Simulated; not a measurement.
# Sb started on a Ga site and Sb started on a Ga site in spinel MgGa2O4, 56 atoms, charge 0

Aim: let the atoms about the defect relax, then read the frontier levels by PBEsol and r²SCAN.

Method: density functional theory, PAW datasets, plane waves.

## Step 1: Starting point

56 atoms (8 Mg, 2 Sb, 32 O, 14 Ga); a = 8.360 Å, b = 8.360 Å, c = 8.360 Å, α = 90.00°, β = 90.00°, γ = 90.00°. All atoms were shaken off their sites by about 0.02 Å along each axis. Defect site 1: (0.500, 0.500, 0.500). Defect site 2: (0.500, 0.000, 0.000).

Plan of the steps: (2) PBEsol relaxation at the single k point (¼, ¼, ¼), on 7 threads of Arm Neoverse-V2; (3) r²SCAN single point at the single k point (¼, ¼, ¼), on 7 threads of Arm Neoverse-V2.

## Step 2: Relaxing the atoms with PBEsol

in.yaml

```yaml
crystal:
  lattice:
    - [8.359967, 0.000000, 0.000000]
    - [0.000000, 8.359967, 0.000000]
    - [0.000000, 0.000000, 8.359967]
  atoms:
    - { symbol: Mg, position: [0.874363, 0.375553, 0.373216] }
    - { symbol: Mg, position: [0.374695, 0.873867, 0.374656] }
    - { symbol: Mg, position: [0.377505, 0.375047, 0.879276] }
    - { symbol: Mg, position: [0.126379, 0.121796, 0.124510] }
    - { symbol: Mg, position: [0.876529, 0.874832, 0.872377] }
    - { symbol: Mg, position: [0.626179, 0.627378, 0.125790] }
    - { symbol: Mg, position: [0.626007, 0.125314, 0.618498] }
    - { symbol: Mg, position: [0.124916, 0.625437, 0.623830] }
    - { symbol: Sb, position: [0.504738, 0.998142, 0.004064] }
    - { symbol: Sb, position: [0.498426, 0.497885, 0.500176] }
    - { symbol: O, position: [0.515588, 0.012807, 0.237238] }
    - { symbol: O, position: [0.746631, 0.246651, 0.238264] }
    - { symbol: O, position: [0.513046, 0.231565, 0.012502] }
    - { symbol: O, position: [0.741301, 0.005769, 0.006160] }
    - { symbol: O, position: [0.012928, 0.509406, 0.243784] }
    - { symbol: O, position: [0.238685, 0.735988, 0.234121] }
    - { symbol: O, position: [0.011441, 0.734696, 0.013946] }
    - { symbol: O, position: [0.239241, 0.512395, 0.014426] }
    - { symbol: O, position: [0.011800, 0.013828, 0.737520] }
    - { symbol: O, position: [0.241132, 0.236703, 0.740002] }
    - { symbol: O, position: [0.012459, 0.237892, 0.512452] }
    - { symbol: O, position: [0.240787, 0.017137, 0.514839] }
    - { symbol: O, position: [0.261093, 0.259528, 0.260189] }
    - { symbol: O, position: [0.487260, 0.494350, 0.259420] }
    - { symbol: O, position: [0.489589, 0.254073, 0.489698] }
    - { symbol: O, position: [0.261899, 0.486935, 0.492099] }
    - { symbol: O, position: [0.511151, 0.510765, 0.740227] }
    - { symbol: O, position: [0.735681, 0.734735, 0.734143] }
    - { symbol: O, position: [0.511830, 0.743933, 0.512228] }
    - { symbol: O, position: [0.741756, 0.513377, 0.509282] }
    - { symbol: O, position: [0.763556, 0.758452, 0.260018] }
    - { symbol: O, position: [0.990701, 0.991205, 0.262636] }
    - { symbol: O, position: [0.988125, 0.764164, 0.491294] }
    - { symbol: O, position: [0.759873, 0.987566, 0.487667] }
    - { symbol: O, position: [0.758091, 0.257336, 0.758331] }
    - { symbol: O, position: [0.989319, 0.486905, 0.759908] }
    - { symbol: O, position: [0.988420, 0.262247, 0.989606] }
    - { symbol: O, position: [0.762196, 0.485123, 0.989884] }
    - { symbol: O, position: [0.261305, 0.764107, 0.761554] }
    - { symbol: O, position: [0.490356, 0.989323, 0.762575] }
    - { symbol: O, position: [0.490696, 0.761974, 0.987129] }
    - { symbol: O, position: [0.262319, 0.983318, 0.986501] }
    - { symbol: Ga, position: [0.751180, 0.252202, 0.999657] }
    - { symbol: Ga, position: [0.751019, 0.999102, 0.250692] }
    - { symbol: Ga, position: [0.997942, 0.501100, 0.001652] }
    - { symbol: Ga, position: [0.251170, 0.753937, 0.996532] }
    - { symbol: Ga, position: [0.002332, 0.999302, 0.496969] }
    - { symbol: Ga, position: [0.243998, 0.253111, 0.498307] }
    - { symbol: Ga, position: [0.247911, 0.503651, 0.250550] }
    - { symbol: Ga, position: [0.502282, 0.249331, 0.252944] }
    - { symbol: Ga, position: [0.745950, 0.751259, 0.500215] }
    - { symbol: Ga, position: [0.249039, 0.001950, 0.750279] }
    - { symbol: Ga, position: [0.753016, 0.504276, 0.754148] }
    - { symbol: Ga, position: [0.001280, 0.752150, 0.248895] }
    - { symbol: Ga, position: [0.001156, 0.253944, 0.749131] }
    - { symbol: Ga, position: [0.504418, 0.747321, 0.750931] }
  symmetry: { detect: false }
kpoints:
  mp_grid: { grid: [1, 1, 1], shift: [0.25, 0.25, 0.25] }
hamiltonian:
  xc: pbesol
scf:
  occupations: { method: fermi_dirac, width: 0.01 }
relax:
  f_tol: 0.03
  max_steps: 80
  escape_saddle: false
  adjacent_minimum: "off"
output:
  forces: true
  eigenvalues: true
  populations: true
```

Launch:

```console
dft run in.yaml --threads 7 --pin off --max-ram 13300MiB --runs-dir r --events-out ev --progress --plain
```

The log of the run:

```text
Pseudopotentials: kind: paw
Functional definition: PBEsol
  exchange = pbesol_x
  correlation = pbesol_c
Crystal: 56 atoms, lattice volume = 584.270 Å³
Basis set: ecut = 420 eV, 11459 PW (Γ), exchange–correlation on 120×120×120 points (8 copies of the dense FFT grid, shifted against one another)
Bands: 298, of which v1, the nominal top of the filled ones, is band 242 counted from 1 (241 counted from 0)
Symmetry: 1 space group operations
k-points: 1
Non-local potential: Mg, projectors of the file, l = 0: 3, l = 1: 2, l = 2: 1
Non-local potential: Sb, projectors of the file, l = 0: 2, l = 1: 2, l = 2: 2, l = 3: 2
Non-local potential: O, projectors of the file, l = 0: 2, l = 1: 2, l = 2: 1
Non-local potential: Ga, projectors of the file, l = 0: 2, l = 1: 2, l = 2: 3, l = 3: 1
PAW form: soft (Blöchl's): semilocal exchange-correlation on the pseudo side does not see the compensation charge
PAW frozen core: Mg, regenerated for the run's functional, and the local potential with it (the file was generated under x = pbe(κ = 0.804, μ = 0.2195149727645171), c = pbe(β = 0.06672455060314922))
PAW frozen core: Sb, regenerated for the run's functional, and the local potential with it (the file was generated under x = pbe(κ = 0.804, μ = 0.2195149727645171), c = pbe(β = 0.06672455060314922))
PAW frozen core: O, regenerated for the run's functional, and the local potential with it (the file was generated under x = pbe(κ = 0.804, μ = 0.2195149727645171), c = pbe(β = 0.06672455060314922))
PAW frozen core: Ga, regenerated for the run's functional, and the local potential with it (the file was generated under x = pbe(κ = 0.804, μ = 0.2195149727645171), c = pbe(β = 0.06672455060314922))
PAW one-centre angular grid: Mg, 110 points (default); XC on 64 Gauss nodes
PAW one-centre angular grid: Sb, 590 points (default); XC on 64 Gauss nodes
PAW one-centre angular grid: O, 110 points (default); XC on 64 Gauss nodes
PAW one-centre angular grid: Ga, 590 points (default); XC on 64 Gauss nodes
Initial density: superposition of atomic densities (neutral atoms: chi_scale 0, normalization atom), corrected by the library's trained network
Initial wavefunctions: pseudopotential atomic-orbital guess
Functional: x = pbesol(κ = 0.804, μ = 0.12345679012345678), c = pbesol(β = 0.046)
SCF iter   1: F=—  HF=-98493.763511 eV  |F-HF|=—  |Δ(HF+E_count)|=         —  Δρ=1.73e-2  dr2=1.76e0  ethr=1.77e-3  ⟨swp⟩=6.0  Hψ=1134  notcnv=0  defer=40
preconditioner: auto → Resta (q_TF=auto, 2.644 Å⁻¹)  ε∞=4.2  [insulator: Δε(μ)=0.557 eV  Ē_g=17.078 eV  σ=0.010 eV  W_gap=1.00  n_scr=178 (ndim 8)  ℏωp=30.7 eV  f_vac=0.034  D(μ)=0.00/eV (n_scr^D=0)  ε∞_Penn≈4.2]
SCF iter   2: F=—  HF=-98493.314129 eV  |F-HF|=—  |Δ(HF+E_count)|=   4.49e-1  Δρ=5.18e-3  dr2=1.01e-1  ethr=3.63e-4  ⟨swp⟩=2.0  Hψ=427  notcnv=0  defer=50
SCF iter   3: F=—  HF=-98493.293720 eV  |F-HF|=—  |Δ(HF+E_count)|=   2.04e-2  Δρ=2.21e-3  dr2=2.82e-2  ethr=2.09e-5  ⟨swp⟩=2.0  Hψ=445  notcnv=0  defer=50
SCF iter   4: F=—  HF=-98493.290518 eV  |F-HF|=—  |Δ(HF+E_count)|=   3.20e-3  Δρ=1.58e-3  dr2=2.35e-2  ethr=5.82e-6  ⟨swp⟩=2.0  Hψ=464  notcnv=0  defer=50
SCF iter   5: F=—  HF=-98493.288235 eV  |F-HF|=—  |Δ(HF+E_count)|=   2.28e-3  Δρ=5.87e-4  dr2=2.84e-3  ethr=4.85e-6  ⟨swp⟩=2.0  Hψ=333  notcnv=0  defer=50
SCF iter   6: F=—  HF=-98493.288228 eV  |F-HF|=—  |Δ(HF+E_count)|=   7.22e-6  Δρ=2.16e-4  dr2=3.11e-4  ethr=5.87e-7  ⟨swp⟩=2.0  Hψ=343  notcnv=0  defer=50
SCF iter   7: F=—  HF=-98493.288237 eV  |F-HF|=—  |Δ(HF+E_count)|=   9.17e-6  Δρ=6.89e-5  dr2=2.94e-5  ethr=6.43e-8  ⟨swp⟩=2.0  Hψ=346  notcnv=0  defer=50
SCF iter   8: F=-98493.288239 eV  HF=-98493.288241 eV  |F-HF|=1.70e-6  |Δ(HF+E_count)|=   4.15e-6  Δρ=3.06e-5  dr2=5.09e-6  ethr=4.65e-9  ⟨swp⟩=12.0  Hψ=1431  notcnv=0
SCF 1 converged in 8 iterations: F = -98493.288239 eV  dr2 = 5.09e-6
relax step   1: F+E_penalty+E_count = -98493.28823931 eV  Δ(F+E_penalty+E_count) = +0.000e0 eV  max|allowed force component| = 3.421e0 eV/Å  Δτ_max = 0.0000 Å  (8 SCF iters, dr2 threshold 2.25e-5 eV, accepted)
[... 53 lines left out ...]
  atom  25  O     -0.00661758     0.00826004     0.00532017
  atom  26  O     -0.00231485     0.00040459    -0.00321748
  atom  27  O     -0.00109786    -0.00948709    -0.00909734
  atom  28  O     -0.00799740    -0.00237719    -0.00871198
  atom  29  O     -0.00055846    -0.00512939    -0.00601766
  atom  30  O      0.00021964    -0.00351098    -0.00458109
  atom  31  O      0.00577074    -0.00003631     0.00865610
  atom  32  O      0.00374104    -0.00102847     0.00485908
  atom  33  O      0.00014480    -0.00498484    -0.00055725
  atom  34  O      0.01015576    -0.00187812     0.00628211
  atom  35  O      0.00544296    -0.00101587    -0.00770388
  atom  36  O      0.00884498     0.00105014     0.00350518
  atom  37  O      0.00464192     0.00203482     0.00198669
  atom  38  O      0.00518753     0.00563908     0.00358319
  atom  39  O      0.00731065     0.00353530     0.00560901
  atom  40  O     -0.00388154     0.00064985     0.00383846
  atom  41  O      0.00534638     0.01304619     0.00765953
  atom  42  O      0.00184233     0.00312777     0.00148762
  atom  43  Ga    -0.01332107    -0.00014951    -0.00882687
  atom  44  Ga     0.01363005     0.00078054    -0.00278708
  atom  45  Ga    -0.01840008     0.00321988    -0.01649195
  atom  46  Ga    -0.00156890     0.00419853    -0.00544978
  atom  47  Ga    -0.00244079     0.00521179    -0.00724877
  atom  48  Ga     0.02351399    -0.01139003     0.02137480
  atom  49  Ga    -0.01458798    -0.01074696    -0.00433512
  atom  50  Ga     0.00395865     0.00235506    -0.00207989
  atom  51  Ga     0.00487868     0.00663168     0.00995546
  atom  52  Ga     0.01326884     0.00209920     0.00638697
  atom  53  Ga    -0.01517720    -0.01189561     0.00712788
  atom  54  Ga     0.00200439     0.00369052    -0.00041193
  atom  55  Ga     0.00059104    -0.00192369     0.00504344
  atom  56  Ga     0.00677699     0.00704051     0.00683118
  max |Σ_I F_I| component: 1.19e-4 eV/Å
--- Band table (eV) ---
[... 1 line left out ...]
--- Relaxed structure (6 steps of the walk, 6 accepted, 0 SCFs on fresh bases) ---
  F+E_penalty+E_count = -98498.00585652 eV   max|allowed force component| = 2.351e-2 eV/Å
  atoms:
    - { symbol: Mg, position: [0.8840605405917419, 0.37754128374682644, 0.37710383473309084] }
    - { symbol: Mg, position: [0.37333482746086577, 0.8773540953623693, 0.37791611682126786] }
[... 6 atoms left out ...]
    - { symbol: Sb, position: [0.4990055161359883, 1.0008050696301543, 0.0006913094525482034] }
    - { symbol: Sb, position: [0.5019968714704908, 0.499470827006285, 0.5000736578162855] }
    - { symbol: O, position: [0.5222594416238872, 0.015578497724779648, 0.2632289727785942] }
    - { symbol: O, position: [0.741547803732572, 0.2450246677200562, 0.24476128721931362] }
    - { symbol: O, position: [0.5219855319609987, 0.2624445871272191, 0.01497830554572261] }
[... 9 atoms left out ...]
    - { symbol: O, position: [0.2602990509394818, 0.25504135227326863, 0.2549577974805066] }
    - { symbol: O, position: [0.47972903090696717, 0.484641856772544, 0.2373753582345344] }
    - { symbol: O, position: [0.4796568841955503, 0.2378106961804808, 0.48503843978022554] }
[... 24 atoms left out ...]
    - { symbol: Ga, position: [0.5008928328192963, 0.2501102393893513, 0.2500894770596331] }
[... 6 atoms left out; the next input holds them all, rounded ...]
--- Löwdin populations: 56 sites ---
  site symbol       q [e]
     0     Mg      8.3851
     1     Mg      8.3908
     2     Mg      8.3909
     3     Mg      8.3853
     4     Mg      8.3847
     5     Mg      8.3907
     6     Mg      8.3908
     7     Mg      8.3848
     8     Sb     13.5257
     9     Sb     13.5259
    10      O      6.8368
    11      O      6.8180
    12      O      6.8365
    13      O      6.8395
    14      O      6.8033
    15      O      6.8160
    16      O      6.8030
    17      O      6.7966
    18      O      6.8031
    19      O      6.8158
    20      O      6.8033
    21      O      6.7963
    22      O      6.8181
    23      O      6.8366
    24      O      6.8364
    25      O      6.8399
    26      O      6.8363
    27      O      6.8178
    28      O      6.8367
    29      O      6.8413
    30      O      6.8161
    31      O      6.8033
    32      O      6.8029
    33      O      6.7968
    34      O      6.8159
    35      O      6.8030
    36      O      6.8033
    37      O      6.7965
    38      O      6.8182
    39      O      6.8363
    40      O      6.8366
    41      O      6.8419
    42     Ga     12.1104
    43     Ga     12.1105
    44     Ga     12.0864
    45     Ga     12.1112
    46     Ga     12.0864
    47     Ga     12.1107
    48     Ga     12.1106
    49     Ga     12.1484
    50     Ga     12.1110
    51     Ga     12.1111
    52     Ga     12.1110
    53     Ga     12.0864
    54     Ga     12.0865
    55     Ga     12.1459
  spilling = 0.004374 (of n_electrons = 484.000000)
```

It took 37 s on 7 threads of Arm Neoverse-V2, shared host; peak memory 1.5 GiB.

Recorded steps of the relaxation:

| accepted step | energy change (eV) | largest force component (eV/Å) | SCF cycles |
| --- | --- | --- | --- |
| 1 | 0.000 | 3.421 | 8 |
| 2 | -3.207 | 2.031 | 7 |
| 3 | -4.525 | 0.788 | 7 |
| 4 | -4.708 | 0.135 | 6 |
| 5 | -4.716 | 0.044 | 6 |
| 6 | -4.718 | 0.024 | 6 |

Largest shifts, less the median shift:

| atom | shift (Å) | dx | dy | dz |
| --- | --- | --- | --- | --- |
| O42 | 0.275 | -0.263 | -0.048 | -0.065 |
| O30 | 0.273 | 0.243 | 0.061 | 0.108 |
| O13 | 0.266 | 0.080 | 0.252 | 0.027 |
| O14 | 0.261 | 0.200 | 0.114 | 0.122 |
| O26 | 0.244 | -0.213 | -0.067 | -0.098 |
| O11 | 0.233 | 0.061 | 0.017 | 0.224 |
| O41 | 0.220 | -0.084 | -0.202 | -0.018 |
| O27 | 0.209 | 0.094 | 0.033 | 0.184 |

The shell about the placed atom Sb10 (Å):

| atom | before (Å) | after (Å) | own shift (Å) |
| --- | --- | --- | --- |
| O27 | 2.013 | 2.195 | 0.202 |
| O25 | 2.041 | 2.199 | 0.164 |
| O29 | 2.062 | 2.203 | 0.174 |
| O24 | 2.015 | 2.208 | 0.211 |
| O26 | 1.981 | 2.239 | 0.250 |
| O30 | 2.040 | 2.256 | 0.266 |
| Ga50 | 2.931 | 2.952 | 0.027 |
| Ga56 | 2.957 | 2.959 | 0.039 |

At the single k point (¼, ¼, ¼) the filled levels end at 10.756 eV and the empty ones begin at 12.731 eV, a spacing of 1.97 eV.

## Step 3: r²SCAN single point

in.yaml

```yaml
crystal:
  lattice:
    - [8.359967, 0.000000, 0.000000]
    - [0.000000, 8.359967, 0.000000]
    - [0.000000, 0.000000, 8.359967]
  atoms:
    - { symbol: Mg, position: [0.884061, 0.377541, 0.377104] }
    - { symbol: Mg, position: [0.373335, 0.877354, 0.377916] }
    - { symbol: Mg, position: [0.372823, 0.377737, 0.877245] }
    - { symbol: Mg, position: [0.117627, 0.122558, 0.122727] }
    - { symbol: Mg, position: [0.884056, 0.877861, 0.877905] }
    - { symbol: Mg, position: [0.628338, 0.622654, 0.122068] }
    - { symbol: Mg, position: [0.628894, 0.122289, 0.622580] }
    - { symbol: Mg, position: [0.117496, 0.622350, 0.622119] }
    - { symbol: Sb, position: [0.499006, 0.000805, 0.000691] }
    - { symbol: Sb, position: [0.501997, 0.499471, 0.500074] }
    - { symbol: O, position: [0.522259, 0.015578, 0.263229] }
    - { symbol: O, position: [0.741548, 0.245025, 0.244761] }
    - { symbol: O, position: [0.521986, 0.262445, 0.014978] }
    - { symbol: O, position: [0.764595, 0.020124, 0.019943] }
    - { symbol: O, position: [0.010204, 0.512046, 0.236064] }
    - { symbol: O, position: [0.240607, 0.738108, 0.237354] }
    - { symbol: O, position: [0.008817, 0.735168, 0.012329] }
    - { symbol: O, position: [0.232716, 0.508442, 0.008106] }
    - { symbol: O, position: [0.008647, 0.012343, 0.735079] }
    - { symbol: O, position: [0.240260, 0.237404, 0.737651] }
    - { symbol: O, position: [0.009704, 0.236047, 0.511805] }
    - { symbol: O, position: [0.232550, 0.008257, 0.508140] }
    - { symbol: O, position: [0.260299, 0.255041, 0.254958] }
    - { symbol: O, position: [0.479729, 0.484642, 0.237375] }
    - { symbol: O, position: [0.479657, 0.237811, 0.485038] }
    - { symbol: O, position: [0.235709, 0.479683, 0.479652] }
    - { symbol: O, position: [0.521739, 0.515433, 0.761422] }
    - { symbol: O, position: [0.741845, 0.745181, 0.745246] }
    - { symbol: O, position: [0.521803, 0.761804, 0.515835] }
    - { symbol: O, position: [0.770131, 0.521353, 0.521411] }
    - { symbol: O, position: [0.760962, 0.762108, 0.262360] }
    - { symbol: O, position: [0.991341, 0.987927, 0.263556] }
    - { symbol: O, position: [0.992626, 0.764592, 0.487307] }
    - { symbol: O, position: [0.768982, 0.991646, 0.491691] }
    - { symbol: O, position: [0.761211, 0.262728, 0.762226] }
    - { symbol: O, position: [0.992837, 0.487538, 0.764604] }
    - { symbol: O, position: [0.991634, 0.263647, 0.987937] }
    - { symbol: O, position: [0.769109, 0.491808, 0.991754] }
    - { symbol: O, position: [0.260081, 0.754869, 0.754392] }
    - { symbol: O, position: [0.480306, 0.984954, 0.739326] }
    - { symbol: O, position: [0.479927, 0.738548, 0.984209] }
    - { symbol: O, position: [0.230138, 0.978344, 0.978011] }
    - { symbol: Ga, position: [0.757785, 0.257327, 0.004356] }
    - { symbol: Ga, position: [0.757439, 0.004339, 0.257223] }
    - { symbol: Ga, position: [0.001030, 0.499549, 0.000381] }
    - { symbol: Ga, position: [0.243080, 0.742931, 0.994966] }
    - { symbol: Ga, position: [0.000692, 0.000115, 0.499625] }
    - { symbol: Ga, position: [0.243485, 0.242904, 0.495218] }
    - { symbol: Ga, position: [0.244306, 0.496044, 0.242777] }
    - { symbol: Ga, position: [0.500893, 0.250110, 0.250089] }
    - { symbol: Ga, position: [0.758352, 0.757129, 0.504606] }
    - { symbol: Ga, position: [0.242918, 0.995210, 0.742617] }
    - { symbol: Ga, position: [0.758818, 0.505132, 0.757278] }
    - { symbol: Ga, position: [0.000713, 0.749982, 0.249776] }
    - { symbol: Ga, position: [0.000694, 0.249954, 0.749819] }
    - { symbol: Ga, position: [0.500889, 0.750150, 0.750030] }
  symmetry: { detect: false }
kpoints:
  mp_grid: { grid: [1, 1, 1], shift: [0.25, 0.25, 0.25] }
hamiltonian:
  xc: r2scan
scf:
  occupations: { method: fermi_dirac, width: 0.01 }
output:
  forces: true
  eigenvalues: true
  populations: true
  eigenstates: { kpoints: [[0.25, 0.25, 0.25]], e_range: [-6.0, 6.0], localisation: true }
```

Launch:

```console
dft run in.yaml --threads 7 --pin off --max-ram 13300MiB --runs-dir r --events-out ev --progress --plain
```

From the report of the run (the log itself wasn't saved):

| item | value |
| --- | --- |
| plane waves | 14795 |
| k points | 1 |
| bands | 298 |
| electrons | 484 |
| SCF iterations | 9 |
| free energy (eV) | -99707.9037 |
| E at zero smearing (eV) | -99707.9037 |
| Fermi energy (eV) | 11.988 |
| largest force (eV/Å) | 0.084 on atom 42 |

It took 27 s on 7 threads of Arm Neoverse-V2, shared host; peak memory 2.6 GiB.

Top filled level 10.788 eV, lowest empty level 13.188 eV: 2.40 eV apart at the single k point (¼, ¼, ¼).

Frontier states and how far they spread:

| level (eV) | spin | filling | atoms sharing it | main element | its share | largest atom |
| --- | --- | --- | --- | --- | --- | --- |
| -0.34 | both | 2.00 | 14.8 | O | 0.70 | Sb10 (0.13) |
| 0.00 | both | 2.00 | 13.4 | O | 0.71 | Sb9 (0.13) |
| 2.40 | both | 0.00 | 54.0 | O | 0.57 | – |

Forces by r²SCAN reach 0.08 eV/Å at most on these atoms (on O42).

## Step 4: Outcome

| level | time | top filled to lowest empty (eV) |
| --- | --- | --- |
| PBEsol, relaxation | 37 s (7 CPU threads) | 1.97 |
| r²SCAN | 27 s (7 CPU threads) | 2.40 |

| quantity | value |
| --- | --- |
| relaxation | 6 recorded steps, 4.72 eV gained |
| largest shift | 0.28 Å (O42 and others alike) |

**Reading.** Relaxation gains 4.72 eV, with shifts up to 0.28 Å (O42 and others alike). 
